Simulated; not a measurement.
# Na4SeS: the cost of one run

All numbers below are computed with an electronic-structure code (DFT PBE, scalar-relativistic, plane waves, PAW).

2 further runs of the same task are left out: 2 set aside as unsound or not needed.

### 1 Starting point

The cell holds 18 atoms (Na12S3Se3): a = 7.954 Å, b = 8.338 Å, c = 7.671 Å, α = 92.23°, β = 86.66°, γ = 91.26°.

It is the last frame of an earlier stage of the same melt, run at 300 K.

Structure file:

```
Na Se S
1.0
     7.95033   -0.08709    0.22677
    -0.08709    8.33621   -0.15424
     0.22677   -0.15424    7.66568
Na Se S
12 3 3
Direct
  0.55084 0.33076 0.74964
  0.57815 0.95653 0.09479
  0.28474 0.58784 0.54565
  0.89587 0.65127 0.91661
  0.27517 0.62201 0.04835
  0.94604 0.21515 0.08576
  0.69680 0.51021 0.35051
  0.34151 0.23869 0.28498
  0.58446 0.93664 0.51610
  0.22614 0.99284 0.70414
  0.00238 0.82540 0.42225
  0.94241 0.28385 0.55988
  0.51411 0.68613 0.77081
  0.85124 0.99385 0.83204
  0.18102 0.32999 0.81456
  0.29179 0.90900 0.33233
  0.67201 0.20792 0.37767
  0.02882 0.49302 0.28306
```

### 2 Relaxation without symmetry, coarse mesh

Cell and atoms move without symmetry, on a coarse mesh with loose thresholds.

Contents of input.yaml:

```yaml
crystal:
  lattice:
    - [7.950329, -0.087089, 0.22677]
    - [-0.087089, 8.336206, -0.154236]
    - [0.22677, -0.154236, 7.665679]
  atoms:
    - { symbol: Na, position: [0.5508372041, 0.330764919, 0.7496359645] }
    - { symbol: Na, position: [0.5781478248, 0.9565320452, 0.0947924974] }
    - { symbol: Na, position: [0.2847429723, 0.5878438145, 0.5456461096] }
    - { symbol: Na, position: [0.8958654313, 0.6512734643, 0.9166057539] }
    - { symbol: Na, position: [0.2751658441, 0.6220109625, 0.0483465234] }
    - { symbol: Na, position: [0.9460374916, 0.2151502959, 0.0857568124] }
    - { symbol: Na, position: [0.6968016747, 0.5102114089, 0.3505065096] }
    - { symbol: Na, position: [0.3415142108, 0.2386903643, 0.2849823926] }
    - { symbol: Na, position: [0.5844600835, 0.9366443646, 0.5161002279] }
    - { symbol: Na, position: [0.2261423353, 0.9928370317, 0.7041440591] }
    - { symbol: Na, position: [0.0023782264, 0.8253953825, 0.4222515926] }
    - { symbol: Na, position: [0.9424110722, 0.2838457239, 0.5598816031] }
    - { symbol: Se, position: [0.5141104871, 0.6861321057, 0.7708149201] }
    - { symbol: Se, position: [0.8512350133, 0.9938521398, 0.8320408512] }
    - { symbol: Se, position: [0.1810235099, 0.329985674, 0.8145605263] }
    - { symbol: S, position: [0.2917935713, 0.9089956038, 0.332334327] }
    - { symbol: S, position: [0.6720135787, 0.2079182315, 0.3776659184] }
    - { symbol: S, position: [0.0288174857, 0.4930204334, 0.2830626833] }
  symmetry: { detect: false }
basis:
  ecutwfc: 420
kpoints:
  mp_grid: { grid: [1, 1, 1], shift: [0.25, 0.25, 0.25] }
hamiltonian:
  xc: pbe
scf:
  occupations: { method: gaussian, width: 0.1 }
  lower_state_search: "off"
output:
  forces: true
  stress: true
  eigenvalues: true
relax:
  adjacent_minimum: "off"
  f_tol: 0.04
  max_steps: 70
  cell: { stress_tol: 0.3 }
```

Command:

```
$ dft run input.yaml --threads 2 --pin off --max-ram 5120MiB --backend cpu --events-out ev --progress --plain --runs-dir out
```

**Question.** How long does this run take on 2 threads of Arm Neoverse V1, shared host, and how much memory does it need?

About 1.8 min, with a peak of 0.64 GiB.
